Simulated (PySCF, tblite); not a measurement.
# BeHO+: diradical character, part 2 of 4

tblite 0.8.0 and PySCF 2.14.0. Atoms count from 0. Earlier steps stand in the parts before.

### Step 9. Diradical character: TPSSh/def2-TZVP, geometry of multiplicity 3

The job: settings as JSON, then the geometry in Å.

```
{"job": {"kind": "bs", "xc": "TPSSh", "basis": "def2-TZVP", "rks": true, "grid": 2}, "charge": 1, "high_spin_multiplicity": 3}
O      1.296401     0.427392    -0.010294
Be    -0.038427    -0.428283    -0.022850
H     -1.235012     0.306216     0.008037
```

With the program's defaults for keys left out, this is: TPSSh/def2-TZVP high-spin, broken-symmetry and restricted single points, gas phase.

Log:

```text
high-spin state, multiplicity 3
final grid: 27608 points
cycle   1  E = -90.1251465371  dE = -1.131e-03  |g| = 2.567e-02  |ddm| = 8.547e-02
cycle   2  E = -90.1225002786  dE =  2.646e-03  |g| = 7.129e-02  |ddm| = 6.504e-02
cycle   3  E = -90.1254676825  dE = -2.967e-03  |g| = 1.027e-02  |ddm| = 5.816e-02
cycle   4  E = -90.1255194434  dE = -5.176e-05  |g| = 3.088e-03  |ddm| = 6.477e-03
cycle   5  E = -90.1255249733  dE = -5.530e-06  |g| = 2.940e-04  |ddm| = 2.216e-03
cycle   6  E = -90.1255250093  dE = -3.595e-08  |g| = 3.524e-04  |ddm| = 5.328e-04
cycle   7  E = -90.1255250916  dE = -8.230e-08  |g| = 4.848e-05  |ddm| = 3.564e-04
cycle   8  E = -90.1255250951  dE = -3.510e-09  |g| = 3.010e-05  |ddm| = 1.186e-04
converged SCF energy = -90.1255250951

broken-symmetry state, M_S = 0, start: spins of the second site flipped
final grid: 27608 points
cycle   1  E = -90.1052458336  dE = -1.185e-03  |g| = 9.686e-02  |ddm| = 1.300e-01
cycle   2  E = -90.0472345509  dE =  5.801e-02  |g| = 3.279e-01  |ddm| = 2.973e-01
cycle   3  E = -90.1110529783  dE = -6.382e-02  |g| = 5.689e-03  |ddm| = 2.338e-01
cycle   4  E = -90.1110381831  dE =  1.480e-05  |g| = 1.022e-02  |ddm| = 1.253e-02
cycle   5  E = -90.1111016886  dE = -6.351e-05  |g| = 2.639e-03  |ddm| = 6.967e-03
cycle   6  E = -90.1111068780  dE = -5.189e-06  |g| = 3.893e-04  |ddm| = 3.258e-03
cycle   7  E = -90.1111070965  dE = -2.185e-07  |g| = 1.005e-04  |ddm| = 8.886e-04
cycle   8  E = -90.1111071127  dE = -1.617e-08  |g| = 5.412e-05  |ddm| = 3.208e-04
cycle   9  E = -90.1111071147  dE = -1.953e-09  |g| = 1.278e-05  |ddm| = 4.086e-05
converged SCF energy = -90.1111071147

<S^2> high spin = 2.0116, broken symmetry = 1.0087
E(HS) - E(BS) = -3164.38 cm-1
J_noodleman = 3164.38 cm-1
J_unprojected = 1582.19 cm-1
J_yamaguchi = 3155.35 cm-1

restricted closed-shell singlet
final grid: 27608 points
cycle   1  E = -89.6161362577  dE =  3.970e-01  |g| = 1.230e+00  |ddm| = 9.869e-01
cycle   2  E = -87.7872611765  dE =  1.829e+00  |g| = 3.049e+00  |ddm| = 1.953e+00
cycle   3  E = -89.2585293257  dE = -1.471e+00  |g| = 1.381e+00  |ddm| = 8.722e-01
cycle   4  E = -89.9191946448  dE = -6.607e-01  |g| = 5.761e-01  |ddm| = 1.217e+00
cycle   5  E = -89.8317785601  dE =  8.742e-02  |g| = 8.310e-01  |ddm| = 9.003e-01
cycle   6  E = -89.6056288028  dE =  2.261e-01  |g| = 1.137e+00  |ddm| = 2.158e-01
cycle   7  E = -90.0444355505  dE = -4.388e-01  |g| = 2.375e-01  |ddm| = 8.135e-01
cycle   8  E = -90.0649806971  dE = -2.055e-02  |g| = 5.019e-02  |ddm| = 1.978e-01
cycle   9  E = -90.0655917063  dE = -6.110e-04  |g| = 1.914e-02  |ddm| = 1.716e-02
cycle  10  E = -90.0656570113  dE = -6.530e-05  |g| = 1.159e-02  |ddm| = 4.997e-03
cycle  11  E = -90.0657033141  dE = -4.630e-05  |g| = 2.132e-03  |ddm| = 8.660e-03
cycle  12  E = -90.0657047035  dE = -1.389e-06  |g| = 3.459e-04  |ddm| = 1.140e-03
cycle  13  E = -90.0657047410  dE = -3.748e-08  |g| = 1.407e-05  |ddm| = 2.635e-04
cycle  14  E = -90.0657047410  dE = -2.436e-11  |g| = 1.214e-05  |ddm| = 2.195e-05
converged SCF energy = -90.0657047410
```

Run time: 3.5 s. Hardware: 1 thread of Arm Neoverse V2, shared host.

In short:

| quantity | value |
| --- | --- |
| J (Yamaguchi) | 3155 cm⁻¹ |
| low less high spin, projected | 18.1 kcal/mol |
| closed shell less high spin (no spin gap: the broken-symmetry state lies far lower) | 37.5 kcal/mol |

### Step 10. Diradical character: HF/def2-TZVP in dichloromethane, geometry of multiplicity 3

The job: settings as JSON, then the geometry in Å.

```
{"job": {"kind": "bs", "xc": "HF", "basis": "def2-TZVP", "rks": true, "grid": 1, "solvent": "dichloromethane"}, "charge": 1, "high_spin_multiplicity": 3}
O      1.296401     0.427392    -0.010294
Be    -0.038427    -0.428283    -0.022850
H     -1.235012     0.306216     0.008037
```

Level: HF/def2-TZVP high-spin, broken-symmetry and restricted single points, IEF-PCM dichloromethane.

Log:

```text
high-spin state, multiplicity 3
final grid: 12736 points
cycle   1  E = -89.7266527174  dE = -3.527e-02  |g| = 2.384e-01  |ddm| = 9.636e-01
cycle   2  E = -89.7884686480  dE = -6.182e-02  |g| = 9.011e-02  |ddm| = 2.713e-01
cycle   3  E = -89.7997855115  dE = -1.132e-02  |g| = 3.967e-02  |ddm| = 1.059e-01
cycle   4  E = -89.8029608644  dE = -3.175e-03  |g| = 2.565e-02  |ddm| = 5.394e-02
cycle   5  E = -89.8044479942  dE = -1.487e-03  |g| = 1.688e-02  |ddm| = 3.575e-02
cycle   6  E = -89.8057761204  dE = -1.328e-03  |g| = 1.389e-02  |ddm| = 4.075e-02
cycle   7  E = -89.8069656197  dE = -1.189e-03  |g| = 1.061e-02  |ddm| = 4.786e-02
cycle   8  E = -89.8077876017  dE = -8.220e-04  |g| = 7.552e-03  |ddm| = 4.389e-02
cycle   9  E = -89.8083831949  dE = -5.956e-04  |g| = 2.049e-03  |ddm| = 5.569e-02
cycle  10  E = -89.8084104108  dE = -2.722e-05  |g| = 8.619e-04  |ddm| = 9.790e-03
cycle  11  E = -89.8084123610  dE = -1.950e-06  |g| = 3.088e-04  |ddm| = 4.605e-03
cycle  12  E = -89.8084125964  dE = -2.354e-07  |g| = 1.079e-04  |ddm| = 1.548e-03
cycle  13  E = -89.8084126150  dE = -1.857e-08  |g| = 4.663e-05  |ddm| = 5.372e-04
cycle  14  E = -89.8084126206  dE = -5.535e-09  |g| = 1.397e-05  |ddm| = 2.382e-04
converged SCF energy = -89.8084126206

broken-symmetry state, M_S = 0, start: spins of the second site flipped
final grid: 12736 points
cycle   1  E = -89.8049760924  dE = -5.862e-03  |g| = 2.909e-02  |ddm| = 5.409e-02
cycle   2  E = -89.8055712719  dE = -5.952e-04  |g| = 1.012e-02  |ddm| = 1.876e-02
cycle   3  E = -89.8057430665  dE = -1.718e-04  |g| = 4.751e-03  |ddm| = 1.273e-02
cycle   4  E = -89.8058171950  dE = -7.413e-05  |g| = 2.123e-03  |ddm| = 1.165e-02
cycle   5  E = -89.8058293308  dE = -1.214e-05  |g| = 1.058e-03  |ddm| = 4.817e-03
cycle   6  E = -89.8058320388  dE = -2.708e-06  |g| = 3.434e-04  |ddm| = 3.107e-03
cycle   7  E = -89.8058322642  dE = -2.254e-07  |g| = 1.148e-04  |ddm| = 7.726e-04
cycle   8  E = -89.8058323004  dE = -3.618e-08  |g| = 6.835e-05  |ddm| = 2.224e-04
cycle   9  E = -89.8058323213  dE = -2.092e-08  |g| = 5.425e-05  |ddm| = 1.499e-04
cycle  10  E = -89.8058323470  dE = -2.572e-08  |g| = 3.461e-05  |ddm| = 2.543e-04
cycle  11  E = -89.8058323598  dE = -1.273e-08  |g| = 1.925e-05  |ddm| = 2.251e-04
cycle  12  E = -89.8058323628  dE = -3.021e-09  |g| = 1.455e-05  |ddm| = 9.635e-05
converged SCF energy = -89.8058323628

<S^2> high spin = 2.0152, broken symmetry = 1.0074
E(HS) - E(BS) = -566.30 cm-1
J_noodleman = 566.30 cm-1
J_unprojected = 283.15 cm-1
J_yamaguchi = 561.90 cm-1

restricted closed-shell singlet
final grid: 12736 points
cycle   1  E = -89.6874234162  dE = -1.369e-01  |g| = 2.728e-01  |ddm| = 6.460e-01
cycle   2  E = -89.6973611507  dE = -9.938e-03  |g| = 7.419e-02  |ddm| = 1.779e-01
cycle   3  E = -89.6983244998  dE = -9.633e-04  |g| = 8.607e-03  |ddm| = 3.981e-02
cycle   4  E = -89.6983830039  dE = -5.850e-05  |g| = 2.047e-03  |ddm| = 1.505e-02
cycle   5  E = -89.6983889021  dE = -5.898e-06  |g| = 4.048e-04  |ddm| = 6.607e-03
cycle   6  E = -89.6983891401  dE = -2.380e-07  |g| = 5.844e-05  |ddm| = 1.281e-03
cycle   7  E = -89.6983891430  dE = -2.861e-09  |g| = 9.396e-06  |ddm| = 1.283e-04
converged SCF energy = -89.6983891430
```

It took 0.4 s on 1 thread of Arm Neoverse V2, shared host.

In short:

| quantity | value |
| --- | --- |
| J (Yamaguchi) | 562 cm⁻¹ |
| low less high spin, projected | 3.2 kcal/mol |
| closed shell less high spin (no spin gap: the broken-symmetry state lies far lower) | 69.0 kcal/mol |

### Step 11. Diradical character: CASSCF and SC-NEVPT2/def2-TZVP (2,2), geometry of multiplicity 3

The job: settings as JSON, then the geometry in Å.

```
{"job": {"kind": "cas", "basis": "def2-TZVP", "active": "natural", "max": 4, "thr": 0.05, "orbitals": "average"}, "charge": 1, "high_spin_multiplicity": 3}
O      1.296401     0.427392    -0.010294
Be    -0.038427    -0.428283    -0.022850
H     -1.235012     0.306216     0.008037
```

With the program's defaults for keys left out, this is: CASSCF and SC-NEVPT2/def2-TZVP spin states, gas phase.

Log:

```text
start orbitals: natural orbitals of the high-spin HF determinant (not converged)
active space: 2 electrons in 2 orbitals, 5 closed; orbitals optimised for multiplicities 3 1
macro   0  E = -89.6461087050  dE =  0.000e+00  |g| = 1.065e-01
macro   1  E = -89.6475238650  dE = -1.415e-03  |g| = 7.168e-02
macro   2  E = -89.6481020651  dE = -5.782e-04  |g| = 2.750e-02
macro   3  E = -89.6484231081  dE = -3.210e-04  |g| = 2.050e-02
macro   4  E = -89.6485036583  dE = -8.055e-05  |g| = 1.113e-02
macro   5  E = -89.6485279098  dE = -2.425e-05  |g| = 3.554e-03
macro   6  E = -89.6485335718  dE = -5.662e-06  |g| = 2.525e-03
macro   7  E = -89.6485360092  dE = -2.437e-06  |g| = 1.538e-03
macro   8  E = -89.6485366196  dE = -6.104e-07  |g| = 6.709e-04
macro   9  E = -89.6485367530  dE = -1.334e-07  |g| = 2.960e-04
macro  10  E = -89.6485367746  dE = -2.164e-08  |g| = 1.230e-04
CASSCF converged, mean energy = -89.6485367746
2S+1 = 3  root 0  E(CAS) = -89.65082802  E(NEVPT2) = -89.89584958  occupations 1.000 1.000
2S+1 = 1  root 0  E(CAS) = -89.64624553  E(NEVPT2) = -89.89056478  occupations 1.000 1.000
2S+1 = 1  root 1  E(CAS) = -89.38241413  E(NEVPT2) = -89.81490716  occupations 2.000 0.000
2S+1 = 1  root 2  E(CAS) = -89.00884668  E(NEVPT2) = -90.08667332  occupations 2.000 0.000
D(spin-spin) = 0.2044 cm-1, E/D = 0.327
D(spin-orbit) = 0.0164 cm-1, D(total) = 0.2197 cm-1, E/D = 0.302
```

It took 0.9 s on 1 thread of Arm Neoverse V2, shared host.


### Step 12. Diradical character: HF/def2-TZVP, other SCF options, geometry of multiplicity 3

The job: settings as JSON, then the geometry in Å.

```
{"job": {"kind": "bs", "xc": "HF", "basis": "def2-TZVP", "rks": true, "grid": 1, "scf": {"max_cycle": 78}}, "charge": 1, "high_spin_multiplicity": 3}
O      2.449809     0.807643    -0.019453
Be    -0.072616    -0.809326    -0.043180
H     -2.333802     0.578656     0.015188
```

Level: HF/def2-TZVP high-spin, broken-symmetry and restricted single points, gas phase.

Log:

```text
high-spin state, multiplicity 3
final grid: 12736 points
cycle   1  E = -89.2104362949  dE = -5.781e-03  |g| = 3.121e-01  |ddm| = 8.574e-01
cycle   2  E = -87.8060593981  dE =  1.404e+00  |g| = 1.201e+00  |ddm| = 1.236e+00
cycle   3  E = -89.3942968320  dE = -1.588e+00  |g| = 1.568e-01  |ddm| = 1.171e+00
cycle   4  E = -89.4814166801  dE = -8.712e-02  |g| = 1.519e-01  |ddm| = 2.572e-01
cycle   5  E = -89.5238009088  dE = -4.238e-02  |g| = 7.251e-02  |ddm| = 2.192e-01
cycle   6  E = -89.5282185174  dE = -4.418e-03  |g| = 2.246e-02  |ddm| = 8.265e-02
cycle   7  E = -89.5289276227  dE = -7.091e-04  |g| = 1.559e-02  |ddm| = 2.500e-02
cycle   8  E = -89.5296516786  dE = -7.241e-04  |g| = 1.658e-02  |ddm| = 2.283e-02
cycle   9  E = -89.5284993829  dE =  1.152e-03  |g| = 6.616e-03  |ddm| = 5.554e-02
cycle  10  E = -89.5285194319  dE = -2.005e-05  |g| = 2.219e-03  |ddm| = 1.352e-02
cycle  11  E = -89.5285335328  dE = -1.410e-05  |g| = 1.820e-03  |ddm| = 3.554e-03
cycle  12  E = -89.5285451358  dE = -1.160e-05  |g| = 1.786e-03  |ddm| = 2.714e-03
cycle  13  E = -89.5285477189  dE = -2.583e-06  |g| = 1.789e-03  |ddm| = 5.843e-04
cycle  14  E = -89.5285103092  dE =  3.741e-05  |g| = 1.703e-03  |ddm| = 8.442e-03
cycle  15  E = -89.5283913621  dE =  1.189e-04  |g| = 1.507e-03  |ddm| = 3.188e-02
cycle  16  E = -89.5283649037  dE =  2.646e-05  |g| = 1.248e-03  |ddm| = 9.668e-03
cycle  17  E = -89.5282734157  dE =  9.149e-05  |g| = 2.293e-03  |ddm| = 5.337e-02
cycle  18  E = -89.5282699275  dE =  3.488e-06  |g| = 1.947e-03  |ddm| = 8.824e-03
cycle  19  E = -89.5282695228  dE =  4.047e-07  |g| = 1.062e-03  |ddm| = 8.866e-03
cycle  20  E = -89.5282703635  dE = -8.407e-07  |g| = 5.769e-04  |ddm| = 2.442e-03
cycle  21  E = -89.5282698795  dE =  4.839e-07  |g| = 4.134e-04  |ddm| = 1.865e-03
cycle  22  E = -89.5282692935  dE =  5.860e-07  |g| = 2.873e-04  |ddm| = 1.609e-03
cycle  23  E = -89.5282691819  dE =  1.117e-07  |g| = 1.329e-04  |ddm| = 7.800e-04
cycle  24  E = -89.5282691569  dE =  2.498e-08  |g| = 4.728e-05  |ddm| = 4.352e-04
cycle  25  E = -89.5282691554  dE =  1.519e-09  |g| = 1.414e-05  |ddm| = 9.647e-05
converged SCF energy = -89.5282691554

broken-symmetry state, M_S = 0, start: spins of the second site flipped
final grid: 12736 points
cycle   1  E = -89.4915983240  dE = -1.167e-02  |g| = 4.526e-02  |ddm| = 5.217e-02
cycle   2  E = -89.4923227910  dE = -7.245e-04  |g| = 1.175e-02  |ddm| = 1.436e-02
cycle   3  E = -89.4923971024  dE = -7.431e-05  |g| = 2.598e-03  |ddm| = 6.078e-03
cycle   4  E = -89.4924070557  dE = -9.953e-06  |g| = 1.787e-03  |ddm| = 2.021e-03
cycle   5  E = -89.4924219759  dE = -1.492e-05  |g| = 1.242e-03  |ddm| = 4.207e-03
cycle   6  E = -89.4924316076  dE = -9.632e-06  |g| = 1.639e-03  |ddm| = 2.875e-03
cycle   7  E = -89.4924208018  dE =  1.081e-05  |g| = 3.367e-04  |ddm| = 6.126e-03
cycle   8  E = -89.4924208962  dE = -9.437e-08  |g| = 6.008e-05  |ddm| = 1.048e-03
cycle   9  E = -89.4924209037  dE = -7.438e-09  |g| = 2.456e-05  |ddm| = 1.082e-04
converged SCF energy = -89.4924209037

<S^2> high spin = 2.0087, broken symmetry = 1.0068
E(HS) - E(BS) = -7867.78 cm-1
J_noodleman = 7867.78 cm-1
J_unprojected = 3933.89 cm-1
J_yamaguchi = 7853.42 cm-1

restricted closed-shell singlet
final grid: 12736 points
cycle   1  E = -89.4082420732  dE = -5.170e-03  |g| = 3.866e-02  |ddm| = 9.748e-02
cycle   2  E = -89.4087950408  dE = -5.530e-04  |g| = 1.348e-02  |ddm| = 3.249e-02
cycle   3  E = -89.4088994451  dE = -1.044e-04  |g| = 5.886e-03  |ddm| = 1.428e-02
cycle   4  E = -89.4089195010  dE = -2.006e-05  |g| = 7.026e-04  |ddm| = 8.462e-03
cycle   5  E = -89.4089198176  dE = -3.166e-07  |g| = 9.791e-05  |ddm| = 1.103e-03
cycle   6  E = -89.4089198252  dE = -7.639e-09  |g| = 1.634e-05  |ddm| = 2.110e-04
converged SCF energy = -89.4089198252
```

Wall time 0.3 s (1 thread of Arm Neoverse V2, shared host).

Diagnosis: the input is at fault (coordinates in bohr read as angstrom), so its values are no properties of the molecule.

### Step 13. Diradical character: CASSCF and SC-NEVPT2/def2-TZVP (2,2), geometry of multiplicity 1

The job: settings as JSON, then the geometry in Å.

```
{"job": {"kind": "cas", "basis": "def2-TZVP", "active": "magnetic"}, "charge": 1, "high_spin_multiplicity": 3}
O      1.255883     0.427653    -0.009770
Be     0.027824    -0.452348    -0.024253
H     -1.260745     0.330020     0.008917
```

Method: CASSCF and SC-NEVPT2/def2-TZVP spin states, gas phase.

Log:

```text
start orbitals: natural orbitals of the high-spin HF determinant (not converged)
active space: 2 electrons in 2 orbitals, 5 closed; orbitals optimised for multiplicities 3 1
macro   0  E = -89.6528193460  dE =  0.000e+00  |g| = 1.017e-01
macro   1  E = -89.6564618020  dE = -3.642e-03  |g| = 7.542e-02
macro   2  E = -89.6617737004  dE = -5.312e-03  |g| = 1.264e-01
macro   3  E = -89.6637343818  dE = -1.961e-03  |g| = 8.317e-02
macro   4  E = -89.6648856677  dE = -1.151e-03  |g| = 2.565e-02
macro   5  E = -89.6649676845  dE = -8.202e-05  |g| = 8.478e-03
macro   6  E = -89.6649862357  dE = -1.855e-05  |g| = 3.253e-03
macro   7  E = -89.6649883639  dE = -2.128e-06  |g| = 1.564e-03
macro   8  E = -89.6649890515  dE = -6.877e-07  |g| = 4.158e-04
macro   9  E = -89.6649890910  dE = -3.950e-08  |g| = 2.420e-04
CASSCF converged, mean energy = -89.6649890910
2S+1 = 3  root 0  E(CAS) = -89.66694460  E(NEVPT2) = -89.90859318  occupations 1.000 1.000
2S+1 = 1  root 0  E(CAS) = -89.66303358  E(NEVPT2) = -89.90416817  occupations 1.000 1.000
2S+1 = 1  root 1  E(CAS) = -89.36566465  E(NEVPT2) = -89.79075352  occupations 2.000 0.000
2S+1 = 1  root 2  E(CAS) = -89.06832482  E(NEVPT2) = -89.80365671  occupations 2.000 0.000
D(spin-spin) = -0.1950 cm-1, E/D = 0.292
D(spin-orbit) = 0.0350 cm-1, D(total) = 0.2153 cm-1, E/D = 0.316
```

Wall time 0.9 s (1 thread of Arm Neoverse V2, shared host).

In short:

| quantity | value |
| --- | --- |
| J (CASSCF) | 429 cm⁻¹ |
| J (NEVPT2) | 486 cm⁻¹ |
| low less high spin (NEVPT2) | 2.8 kcal/mol |
| diradical index y0 | 1.00 |
| zero-field D | 0.215 cm⁻¹ |

### Step 14. Diradical character: CASSCF and SC-NEVPT2/def2-TZVP (4,4), geometry of multiplicity 1

The job: settings as JSON, then the geometry in Å.

```
{"job": {"kind": "cas", "basis": "def2-TZVP", "active": "natural", "max": 8}, "charge": 1, "high_spin_multiplicity": 3}
O      1.255883     0.427653    -0.009770
Be     0.027824    -0.452348    -0.024253
H     -1.260745     0.330020     0.008917
```

With the program's defaults for keys left out, this is: CASSCF and SC-NEVPT2/def2-TZVP spin states, gas phase.

Log:

```text
start orbitals: natural orbitals of the high-spin HF determinant (not converged)
active space: 4 electrons in 4 orbitals, 4 closed; orbitals optimised for multiplicities 3 1
macro   0  E = -89.6790648781  dE =  0.000e+00  |g| = 6.073e-02
macro   1  E = -89.6819783047  dE = -2.913e-03  |g| = 3.322e-02
macro   2  E = -89.6831541550  dE = -1.176e-03  |g| = 3.524e-02
macro   3  E = -89.6834379321  dE = -2.838e-04  |g| = 2.493e-02
macro   4  E = -89.6836921553  dE = -2.542e-04  |g| = 1.272e-02
macro   5  E = -89.6837436468  dE = -5.149e-05  |g| = 6.999e-03
macro   6  E = -89.6838130412  dE = -6.939e-05  |g| = 9.159e-03
macro   7  E = -89.6838591832  dE = -4.614e-05  |g| = 1.018e-02
macro   8  E = -89.6839005682  dE = -4.138e-05  |g| = 6.558e-03
macro   9  E = -89.6839178248  dE = -1.726e-05  |g| = 3.214e-03
macro  10  E = -89.6839259377  dE = -8.113e-06  |g| = 2.553e-03
macro  11  E = -89.6839310405  dE = -5.103e-06  |g| = 2.773e-03
macro  12  E = -89.6839385654  dE = -7.525e-06  |g| = 3.172e-03
macro  13  E = -89.6839455148  dE = -6.949e-06  |g| = 3.129e-03
macro  14  E = -89.6839497806  dE = -4.266e-06  |g| = 2.101e-03
macro  15  E = -89.6839506247  dE = -8.442e-07  |g| = 9.525e-04
macro  16  E = -89.6839509483  dE = -3.236e-07  |g| = 3.552e-04
macro  17  E = -89.6839509769  dE = -2.851e-08  |g| = 1.669e-04
CASSCF converged, mean energy = -89.6839509769
2S+1 = 3  root 0  E(CAS) = -89.68810186  E(NEVPT2) = -89.91441775  occupations 1.975 1.002 1.000 0.023
2S+1 = 3  root 1  E(CAS) = -89.54629468  E(NEVPT2) = -89.85281020  occupations 1.998 1.001 1.000 0.001
2S+1 = 1  root 0  E(CAS) = -89.67980009  E(NEVPT2) = -89.90514099  occupations 1.979 1.002 1.000 0.019
2S+1 = 1  root 1  E(CAS) = -89.57950505  E(NEVPT2) = -89.87668240  occupations 1.964 1.590 0.442 0.003
2S+1 = 1  root 2  E(CAS) = -89.47324145  E(NEVPT2) = -89.75386203  occupations 1.976 1.913 0.103 0.008
D(spin-spin) = 0.4907 cm-1, E/D = 0.012
D(spin-orbit) = 0.3055 cm-1, D(total) = 0.7926 cm-1, E/D = 0.006
```

Wall time 0.3 s (1 thread of Arm Neoverse V2, shared host).

In short:

| quantity | value |
| --- | --- |
| J (CASSCF) | 911 cm⁻¹ |
| J (NEVPT2) | 1018 cm⁻¹ |
| low less high spin (NEVPT2) | 5.8 kcal/mol |
| diradical index y0 | 1.00 |
| zero-field D | 0.793 cm⁻¹ |

(Part 2 of 4 ends here.)
